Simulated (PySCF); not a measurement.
# At⁶³⁺, At⁶⁴⁺: ionisation energy in even-tempered 17s13p7d4f3g, part 2 of 2

Each state of astatine is computed at each level; their differences give the ionisation energy. How far do the methods differ?

PySCF 2.14.0; even-tempered 17s13p7d4f3g, the spin-free X2C one-electron Hamiltonian (Gaussian nucleus). The scripts are equivalent inputs of a driver's runs. The steps go on from the part before.

## Step 3: At⁶⁴⁺: the ladder of methods

UHF:

input.py

```python
from pyscf import gto, scf, dft, mp, cc
mol = gto.M(atom="At 0 0 0", charge=64, spin=3, symmetry="D2h",
            basis=gto.etbs([(0, 17, 18, 2.5), (1, 13, 24, 2.5), (2, 7, 24, 2.5), (3, 4, 87, 2.7), (4, 3, 130, 2.7)]),
            nucmod="G")
mf = scf.UHF(mol).sfx2c1e()
mf.irrep_nelec = {'Ag': (3, 3), 'B1g': (1, 0), 'B2g': (1, 0), 'B3g': (1, 0), 'B1u': (2, 2), 'B2u': (2, 2), 'B3u': (2, 2)}
mf.kernel()
```

The program printed:

```text
damping factor = 0
level_shift factor = 0
DIIS = <class 'pyscf.scf.diis.CDIIS'>
diis_start_cycle = 1
diis_space = 10
diis_damp = 0
SCF conv_tol = 1e-09
SCF conv_tol_grad = None
number electrons alpha = 12  beta = 9
cycle= 1 E= -18533.0837205002  delta_E= -0.0107  |g|= 0.0478  |ddm|= 0.00726
cycle= 2 E= -18533.0837289223  delta_E= -8.42e-06  |g|= 0.00142  |ddm|= 0.000235
cycle= 3 E= -18533.0837289303  delta_E= -8.02e-09  |g|= 6.49e-06  |ddm|= 7.77e-06
cycle= 4 E= -18533.0837289303  delta_E= 7.28e-12  |g|= 7.71e-08  |ddm|= 4.37e-08
converged SCF energy = -18533.0837289303  <S^2> = 3.7500969  2S+1 = 4.0000484
```

CPU time 13 s on a shared host, the integrals not counted.

The occupied shells:

| shell | electrons | mean orbital energy (eV) | spread (eV) | rms radius (bohr) |
| --- | --- | --- | --- | --- |
| 1s α | 1 | -101112.8 | 0 | 0.0172 |
| 1s β | 1 | -101112.2 | 0 | 0.0172 |
| 2s α | 1 | -22331.2 | 0 | 0.0689 |
| 2s β | 1 | -22298.7 | 0 | 0.0689 |
| 2p α | 3 | -19799.9 | 0 | 0.0638 |
| 2p β | 3 | -19765.5 | 0 | 0.0638 |
| 3s α | 1 | -8560.6 | 0 | 0.169 |
| 3s β | 1 | -8521.5 | 0 | 0.169 |
| 3p α | 3 | -7811.5 | 0 | 0.170 |
| 3p β | 3 | -7764.3 | 0 | 0.170 |
| 3d α | 3 | -7170.9 | 0 | 0.152 |

⟨S²⟩ = 3.750, ⟨L²⟩ = 12.00.

Spin-orbit constants on these orbitals (cm⁻¹; bare nucleus, screened nucleus, mean field): 3d 523200, 461600, 458300. To first order in LS coupling the lowest level has J = 3/2 and lies 114 eV below the centre of the term.

Spin-orbit coupling is strong in this species (close to jj coupling), so the high-spin LS determinant is a model state, not a physical level.

LDA:

input.py, as changed from the run before:

```diff
@@ -4,3 +4,3 @@
             nucmod="G")
-mf = scf.UHF(mol).sfx2c1e()
+mf = dft.UKS(mol, xc="LDA,VWN").sfx2c1e()
 mf.irrep_nelec = {'Ag': (3, 3), 'B1g': (1, 0), 'B2g': (1, 0), 'B3g': (1, 0), 'B1u': (2, 2), 'B2u': (2, 2), 'B3u': (2, 2)}
```

The program printed:

```text
damping factor = 0
level_shift factor = 0
DIIS = <class 'pyscf.scf.diis.CDIIS'>
diis_start_cycle = 1
diis_space = 10
diis_damp = 0
SCF conv_tol = 1e-09
SCF conv_tol_grad = None
number electrons alpha = 12  beta = 9
XC functionals = LDA,VWN
    P. A. M. Dirac.,  Math. Proc. Cambridge Philos. Soc. 26, 376 (1930)
    F. Bloch.,  Z. Phys. 57, 545 (1929)
    S. H. Vosko, L. Wilk, and M. Nusair.,  Can. J. Phys. 58, 1200 (1980)
cycle= 1 E= -18521.7836989885  delta_E= -0.0271  |g|= 0.0895  |ddm|= 0.0293
cycle= 2 E= -18521.7837049897  delta_E= -6e-06  |g|= 0.00489  |ddm|= 0.000413
cycle= 3 E= -18521.7837050314  delta_E= -4.17e-08  |g|= 0.000164  |ddm|= 3.94e-05
cycle= 4 E= -18521.7837050314  delta_E= -8.37e-11  |g|= 1.77e-06  |ddm|= 1.93e-06
converged SCF energy = -18521.7837050314  <S^2> = 3.7500159  2S+1 = 4.000008
```

CPU time 1.3 s on a shared host, the integrals not counted.

PBE:

input.py, as changed from the run before:

```diff
@@ -4,3 +4,3 @@
             nucmod="G")
-mf = dft.UKS(mol, xc="LDA,VWN").sfx2c1e()
+mf = dft.UKS(mol, xc="PBE").sfx2c1e()
 mf.irrep_nelec = {'Ag': (3, 3), 'B1g': (1, 0), 'B2g': (1, 0), 'B3g': (1, 0), 'B1u': (2, 2), 'B2u': (2, 2), 'B3u': (2, 2)}
```

The program printed:

```text
damping factor = 0
level_shift factor = 0
DIIS = <class 'pyscf.scf.diis.CDIIS'>
diis_start_cycle = 1
diis_space = 10
diis_damp = 0
SCF conv_tol = 1e-09
SCF conv_tol_grad = None
number electrons alpha = 12  beta = 9
XC functionals = PBE
    J. P. Perdew, K. Burke, and M. Ernzerhof.,  Phys. Rev. Lett. 77, 3865 (1996)
    J. P. Perdew, K. Burke, and M. Ernzerhof.,  Phys. Rev. Lett. 78, 1396 (1997)
    J. P. Perdew, K. Burke, and M. Ernzerhof.,  Phys. Rev. Lett. 77, 3865 (1996)
    J. P. Perdew, K. Burke, and M. Ernzerhof.,  Phys. Rev. Lett. 78, 1396 (1997)
cycle= 1 E= -18535.9718170778  delta_E= -0.0223  |g|= 0.0249  |ddm|= 0.0207
cycle= 2 E= -18535.9718174537  delta_E= -3.76e-07  |g|= 0.000491  |ddm|= 0.000141
cycle= 3 E= -18535.9718174544  delta_E= -7.31e-10  |g|= 4.39e-05  |ddm|= 6.92e-06
cycle= 4 E= -18535.9718174545  delta_E= -3.27e-11  |g|= 4.14e-07  |ddm|= 4.94e-07
converged SCF energy = -18535.9718174545  <S^2> = 3.7500226  2S+1 = 4.0000113
```

CPU time 1.7 s on a shared host, the integrals not counted.

PBE0:

input.py, as changed from the run before:

```diff
@@ -4,3 +4,3 @@
             nucmod="G")
-mf = dft.UKS(mol, xc="PBE").sfx2c1e()
+mf = dft.UKS(mol, xc="PBE0").sfx2c1e()
 mf.irrep_nelec = {'Ag': (3, 3), 'B1g': (1, 0), 'B2g': (1, 0), 'B3g': (1, 0), 'B1u': (2, 2), 'B2u': (2, 2), 'B3u': (2, 2)}
```

The program printed:

```text
damping factor = 0
level_shift factor = 0
DIIS = <class 'pyscf.scf.diis.CDIIS'>
diis_start_cycle = 1
diis_space = 10
diis_damp = 0
SCF conv_tol = 1e-09
SCF conv_tol_grad = None
number electrons alpha = 12  beta = 9
XC functionals = PBE0
    C. Adamo and V. Barone.,  J. Chem. Phys. 110, 6158 (1999)
    M. Ernzerhof and G. E. Scuseria.,  J. Chem. Phys. 110, 5029 (1999)
cycle= 1 E= -18535.511756092  delta_E= -0.0142  |g|= 0.0237  |ddm|= 0.0155
cycle= 2 E= -18535.5117568794  delta_E= -7.87e-07  |g|= 0.000401  |ddm|= 0.000201
cycle= 3 E= -18535.5117568799  delta_E= -4.47e-10  |g|= 2.96e-05  |ddm|= 4.28e-06
converged SCF energy = -18535.5117568799  <S^2> = 3.7500354  2S+1 = 4.0000177
```

It used 2.6 s of CPU time after the integrals (shared host).

r2SCAN:

input.py, as changed from the run before:

```diff
@@ -4,3 +4,3 @@
             nucmod="G")
-mf = dft.UKS(mol, xc="PBE0").sfx2c1e()
+mf = dft.UKS(mol, xc="R2SCAN").sfx2c1e()
 mf.irrep_nelec = {'Ag': (3, 3), 'B1g': (1, 0), 'B2g': (1, 0), 'B3g': (1, 0), 'B1u': (2, 2), 'B2u': (2, 2), 'B3u': (2, 2)}
```

The program printed:

```text
damping factor = 0
level_shift factor = 0
DIIS = <class 'pyscf.scf.diis.CDIIS'>
diis_start_cycle = 1
diis_space = 10
diis_damp = 0
SCF conv_tol = 1e-09
SCF conv_tol_grad = None
number electrons alpha = 12  beta = 9
XC functionals = R2SCAN
    J. W. Furness, A. D. Kaplan, J. Ning, J. P. Perdew, and J. Sun.,  J. Phys. Chem. Lett. 11, 8208-8215 (2020)
    J. W. Furness, A. D. Kaplan, J. Ning, J. P. Perdew, and J. Sun.,  J. Phys. Chem. Lett. 11, 9248-9248 (2020)
    J. W. Furness, A. D. Kaplan, J. Ning, J. P. Perdew, and J. Sun.,  J. Phys. Chem. Lett. 11, 8208-8215 (2020)
    J. W. Furness, A. D. Kaplan, J. Ning, J. P. Perdew, and J. Sun.,  J. Phys. Chem. Lett. 11, 9248-9248 (2020)
cycle= 1 E= -18535.9416159474  delta_E= -0.015  |g|= 0.0322  |ddm|= 0.0154
cycle= 2 E= -18535.941617088  delta_E= -1.14e-06  |g|= 0.000875  |ddm|= 0.000216
cycle= 3 E= -18535.9416170894  delta_E= -1.34e-09  |g|= 5.7e-05  |ddm|= 6.94e-06
cycle= 4 E= -18535.9416170894  delta_E= -1.09e-11  |g|= 1.02e-06  |ddm|= 5.41e-07
converged SCF energy = -18535.9416170894  <S^2> = 3.7500487  2S+1 = 4.0000243
```

CPU time 4 s on a shared host, the integrals not counted.

PBEsol:

input.py, as changed from the run before:

```diff
@@ -4,3 +4,3 @@
             nucmod="G")
-mf = dft.UKS(mol, xc="R2SCAN").sfx2c1e()
+mf = dft.UKS(mol, xc="PBEsol").sfx2c1e()
 mf.irrep_nelec = {'Ag': (3, 3), 'B1g': (1, 0), 'B2g': (1, 0), 'B3g': (1, 0), 'B1u': (2, 2), 'B2u': (2, 2), 'B3u': (2, 2)}
```

The program printed:

```text
damping factor = 0
level_shift factor = 0
DIIS = <class 'pyscf.scf.diis.CDIIS'>
diis_start_cycle = 1
diis_space = 10
diis_damp = 0
SCF conv_tol = 1e-09
SCF conv_tol_grad = None
number electrons alpha = 12  beta = 9
XC functionals = PBEsol
    J. P. Perdew, A. Ruzsinszky, G. I. Csonka, O. A. Vydrov, G. E. Scuseria, L. A. Constantin, X. Zhou, and K. Burke.,  Phys. Rev. Lett. 100, 136406 (2008)
    J. P. Perdew, A. Ruzsinszky, G. I. Csonka, O. A. Vydrov, G. E. Scuseria, L. A. Constantin, X. Zhou, and K. Burke.,  Phys. Rev. Lett. 100, 136406 (2008)
cycle= 1 E= -18529.8070198461  delta_E= -0.0214  |g|= 0.0361  |ddm|= 0.0229
cycle= 2 E= -18529.80702098  delta_E= -1.13e-06  |g|= 0.00191  |ddm|= 0.000166
cycle= 3 E= -18529.8070209856  delta_E= -5.61e-09  |g|= 6.01e-05  |ddm|= 1.37e-05
cycle= 4 E= -18529.8070209857  delta_E= -7.28e-12  |g|= 1.53e-06  |ddm|= 7.44e-07
converged SCF energy = -18529.8070209857  <S^2> = 3.7500198  2S+1 = 4.0000099
```

CPU time 1.7 s on a shared host, the integrals not counted.

BHandHLYP:

input.py, as changed from the run before:

```diff
@@ -4,3 +4,3 @@
             nucmod="G")
-mf = dft.UKS(mol, xc="PBEsol").sfx2c1e()
+mf = dft.UKS(mol, xc="BHANDHLYP").sfx2c1e()
 mf.irrep_nelec = {'Ag': (3, 3), 'B1g': (1, 0), 'B2g': (1, 0), 'B3g': (1, 0), 'B1u': (2, 2), 'B2u': (2, 2), 'B3u': (2, 2)}
```

The program printed:

```text
damping factor = 0
level_shift factor = 0
DIIS = <class 'pyscf.scf.diis.CDIIS'>
diis_start_cycle = 1
diis_space = 10
diis_damp = 0
SCF conv_tol = 1e-09
SCF conv_tol_grad = None
number electrons alpha = 12  beta = 9
XC functionals = BHANDHLYP
    A. D. Becke.,  J. Chem. Phys. 98, 1372 (1993)
    Defined through Gaussian implementation.
cycle= 1 E= -18535.8052135849  delta_E= -0.0102  |g|= 0.0289  |ddm|= 0.0114
cycle= 2 E= -18535.8052155733  delta_E= -1.99e-06  |g|= 0.000788  |ddm|= 0.000259
cycle= 3 E= -18535.8052155749  delta_E= -1.66e-09  |g|= 5.18e-05  |ddm|= 7.06e-06
cycle= 4 E= -18535.8052155749  delta_E= -1.82e-11  |g|= 5.61e-07  |ddm|= 4.9e-07
converged SCF energy = -18535.8052155749  <S^2> = 3.7500507  2S+1 = 4.0000254
```

It used 3.2 s of CPU time after the integrals (shared host).

MP2 (outer shells):

input.py, as changed from the run before:

```diff
@@ -4,4 +4,5 @@
             nucmod="G")
-mf = dft.UKS(mol, xc="BHANDHLYP").sfx2c1e()
+mf = scf.UHF(mol).sfx2c1e()
 mf.irrep_nelec = {'Ag': (3, 3), 'B1g': (1, 0), 'B2g': (1, 0), 'B3g': (1, 0), 'B1u': (2, 2), 'B2u': (2, 2), 'B3u': (2, 2)}
 mf.kernel()
+mp.UMP2(mf, frozen=5).kernel()
```

No log was kept for this step.

CPU time 2 s on a shared host, the integrals not counted.

With 11 electrons correlated, the MP2 correlation energy is -0.49056 hartree (-0.14474 same spin, -0.34583 opposite spin); the SCS form gives -0.46324. Largest pairs of shells: 3p-3p -0.2230, 3p-3d -0.1554, 3s-3p -0.0542, 3s-3d -0.0276, 3d-3d -0.0202.

Radial density 4πr²ρ of At⁶⁴⁺ at UHF, without picture-change correction:

| r (bohr) | density | spin density |
| --- | --- | --- |
| 0.000333 | 6.29 | 0.000 |
| 0.000560 | 12.2 | 0.000 |
| 0.000942 | 22.9 | -0.001 |
| 0.00158 | 41.0 | -0.001 |
| 0.00267 | 68.7 | -0.002 |
| 0.00448 | 102 | -0.002 |
| 0.00754 | 125 | -0.002 |
| 0.0127 | 117 | 0.010 |
| 0.0213 | 105 | 0.157 |
| 0.0359 | 143 | 1.471 |
| 0.0604 | 128 | 8.400 |
| 0.102 | 77.1 | 21.839 |
| 0.171 | 73.2 | 15.370 |
| 0.287 | 6.49 | 1.181 |
| 0.483 | 0.0213 | 0.005 |

## Step 4: Orbital energies side by side

Highest occupied Hartree-Fock shell of each state: At⁶³⁺ 3d α at -7008.5 eV; At⁶⁴⁺ 3d α at -7170.9 eV.

## Step 5: The energy differences

Ionisation energy: At⁶³⁺ [Ar] 3d4 (5D) → At⁶⁴⁺ [Ar] 3d3 (4F).

| method | value (eV) | less the reference (eV) | CPU time, both states (s) |
| --- | --- | --- | --- |
| UHF | 7000.6 | -67.4 | 26 |
| LDA | 6998.3 | -69.7 | 2.6 |
| PBE | 6997.2 | -70.8 | 3.3 |
| PBE0 | 6998.6 | -69.4 | 5.8 |
| r2SCAN | 6997.4 | -70.6 | 8 |
| PBEsol | 6997.4 | -70.6 | 3.3 |
| BHandHLYP | 6999.6 | -68.4 | 6.4 |
| MP2 (outer shells) | 7000.9 | -67.1 | 30 |
| SCS-MP2 (outer shells) | 7000.4 | -67.6 | 30 |

Reference: 7068 ± 19 eV (theoretical estimate listed by NIST; NIST Atomic Spectra Database, ionization energies). Spin-orbit coupling is strong in these open shells (close to jj coupling). The scalar numbers leave it out, so it can dominate the gap to the real levels. For this ion Breit and QED terms and the two-electron picture change, all absent here, are large against electron correlation.

Times are CPU seconds on a shared host without the integrals; correlated rows include their Hartree-Fock run, whose time holds the symmetry-adapted start and any spin-orbit constants, while functionals begin from orbitals already made.

## Step 6: What came out

This closing draws on all 2 parts.

| quantity | value |
| --- | --- |
| ionisation energy, At⁶³⁺ | UHF 7000.6, MP2 (outer shells) 7000.9 eV; reference 7068 ± 19 |

**Reading.** The methods span 3.702 eV, from PBE (6997.2) to MP2 (outer shells) (7000.9). The reference is uncertain or not like for like (spin-orbit coupling or other relativistic terms), so no ranking of close methods is drawn. The basis is finite, and no extrapolation was made.
